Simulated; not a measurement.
**C3H8O2 (2-methoxyethanol): wB97M-V/def2-SVP**

What is the electronic atomisation energy of C3H8O2 (2-methoxyethanol) at wB97M-V/def2-SVP? 

Program for the calculation: unnamed code.

### 1 The system as given

The species is C3H8O2 (13 atoms), typed as a singlet with charge 0. As SMILES, `COCCO`. Geometry: relaxed at PBE0-D4/def2-TZVP.

Bond lengths: C1–O2 1.400 Å, O2–C3 1.400 Å, C3–C4 1.514 Å, C4–O5 1.410 Å, C1–H6 1.090 Å, C1–H7 1.099 Å, C1–H8 1.099 Å, C3–H9 1.104 Å, C3–H10 1.100 Å, C4–H11 1.097 Å, C4–H12 1.092 Å, O5–H13 0.960 Å. Some angles: C1–O2–C3 112.6°, O2–C3–C4 108.4°, C3–C4–O5 111.7°, O2–C1–H6 107.6°, O2–C1–H7 111.5°, O2–C1–H8 111.5°, O2–C3–H9 110.5°, O2–C3–H10 111.2°, C4–C3–H9 109.9°, C4–C3–H10 109.6°.

### 2 A single-point energy at wB97M-V/def2-SVP

The input, molecule.yaml:

```yaml
crystal:
  periodic: [false, false, false]
  atoms:
    - {symbol: C, position_ang: [1.500200, 1.121600, 0.970800]}
    - {symbol: O, position_ang: [0.162300, 0.848100, 0.662000]}
    - {symbol: C, position_ang: [0.024000, -0.208700, -0.245700]}
    - {symbol: C, position_ang: [-1.449900, -0.403900, -0.532700]}
    - {symbol: O, position_ang: [-1.668200, -1.449700, -1.452500]}
    - {symbol: H, position_ang: [1.513200, 1.951300, 1.677800]}
    - {symbol: H, position_ang: [1.992500, 0.253600, 1.431600]}
    - {symbol: H, position_ang: [2.070300, 1.406800, 0.075800]}
    - {symbol: H, position_ang: [0.451300, -1.136400, 0.173800]}
    - {symbol: H, position_ang: [0.558800, 0.001400, -1.184200]}
    - {symbol: H, position_ang: [-1.986600, -0.567200, 0.410500]}
    - {symbol: H, position_ang: [-1.854700, 0.501700, -0.988300]}
    - {symbol: H, position_ang: [-1.427800, -2.279900, -1.033700]}
basis:
  gaussian:
    orbitals: def2-SVP
hamiltonian:
  xc: {name: wB97M-V}
accuracy: high
output:
  orbitals: {seedname: orbitals}
```

On the command line:

```bash
dft run molecule.yaml --threads 1 --pin off --max-ram 3480MiB --events-out events.jsonl --progress --plain --runs-dir runs
```

Output:

```text
Warning: RAYON_NUM_THREADS=1 ignored (pool sized by the plan → 1); use --threads N
Functional definition: wB97M-V
  name "wB97M-V"
  parameter omega = 0.3/bohr
  parameter cx = 0.15
  parameter cx01 = 1.007
  parameter cx10 = 0.259
  parameter css00 = 0.443
  parameter css04 = -1.437
  parameter css10 = -4.535
  parameter css20 = -3.390
  parameter css43 = 4.278
  parameter cos00 = 1.000
  parameter cos10 = 1.358
  parameter cos20 = 2.924
  parameter cos21 = -8.812
  parameter cos60 = -1.390
  parameter cos61 = 9.142
  parameter b = 6.0
  parameter c = 0.01
  gx(w, u) = 1 - cx + cx01*u + cx10*w
  gss(w, u) = css00 + css04*u^4 + css10*w + css20*w^2 + css43*w^4*u^3
  gos(w, u) = cos00 + cos10*w + (cos20 + cos21*u)*w^2 + (cos60 + cos61*u)*w^6
  exchange = spin_sum(e_x_unif_sr(omega)*gx(b97_w, b97_u_x)) + cx*exact_x_sr(omega) + exact_x_lr(omega)
  correlation = spin_sum(e_c_pw_mod_same_spin*gss(b97_w, b97_u_same))
      + integral(e_c_pw_mod_opposite_spin*gos(b97_w_opposite, b97_u_opposite)) + vv10(b, c)
2734 factors; integrals over basis functions are off by at most 1.6e-8 eV
409 factors; integrals over basis functions are off by at most 2.2e-9 eV
mean field evaluation 1: about -7322.2227 eV, gradient 4.2e1 eV
mean field evaluation 2: about -7323.5295 eV, gradient 3.6e1 eV
mean field evaluation 4: about -7325.7235 eV, gradient 1.4e0 eV
mean field evaluation 8: about -7325.9438 eV, gradient 3.1e-2 eV
mean field evaluation 16: about -7325.9438 eV, gradient 1.1e-5 eV
mean field -7325.94376444 eV, -269.2234676402 hartree, gradient 2.5e-8 eV, S^2 0.000000; 0 other end points of the search recorded, 0 dependent functions left out
reference -7325.94376910 eV, -269.2234678114 hartree; 21, 21 occupied and 89, 89 virtual orbitals, 2734 factors
Total energy: -7325.94376910 eV, -269.2234678114 hartree
```

Wall time 92 s (1 thread of AMD EPYC 7R43 (Zen 3), shared host); peak memory 0.77 GiB.

### 3 The C atom, same level

The input, run.yaml:

```yaml
crystal:
  periodic: [false, false, false]
  atoms:
    - {symbol: C, position_ang: [0.000000, 0.000000, 0.000000]}
basis:
  gaussian: {orbitals: def2-SVP}
magnetization: {spin_polarized: true, initial_magnetization: 2}
hamiltonian: {xc: {name: wB97M-V}}
accuracy: high
```

Run the same way, it converges to -37.79948 Eh (log not shown).

### 4 The H atom, same level

The input, molecule.yaml:

```yaml
crystal:
  periodic: [false, false, false]
  atoms:
    - {symbol: H, position_ang: [0.000000, 0.000000, 0.000000]}
basis:
  gaussian: {orbitals: def2-SVP}
accuracy: high
magnetization: {spin_polarized: true, initial_magnetization: 1}
hamiltonian: {xc: {name: wB97M-V}}
```

Run the same way, it converges to -0.49171 Eh (log not shown).

### 5 The O atom, same level

The input, in.yaml:

```yaml
crystal:
  periodic: [false, false, false]
  atoms:
    - symbol: O
      position_ang: [0.000000, 0.000000, 0.000000]
basis:
  gaussian:
    orbitals: def2-SVP
magnetization:
  spin_polarized: true
  initial_magnetization: 2
accuracy: high
hamiltonian:
  xc: {name: wB97M-V}
```

Run the same way, it converges to -74.98020 Eh (log not shown).

### 6 What came out

Level: wB97M-V/def2-SVP.

```
                     quantity          value
       molecule: total energy  -269.22347 Eh
        molecule: HOMO energy       -9.84 eV
        molecule: LUMO energy        3.34 eV
      molecule: HOMO–LUMO gap       13.18 eV
         C atom: total energy   -37.79948 Eh
                 C atom: ⟨S²⟩          2.002
         H atom: total energy    -0.49171 Eh
                 H atom: ⟨S²⟩          0.750
         O atom: total energy   -74.98020 Eh
                 O atom: ⟨S²⟩          2.003
electronic atomisation energy      52.544 eV
```

**Reading.** Taking the molecule apart into free atoms costs 52.54 eV (5070 kJ/mol), before zero-point energy and without spin-orbit coupling.
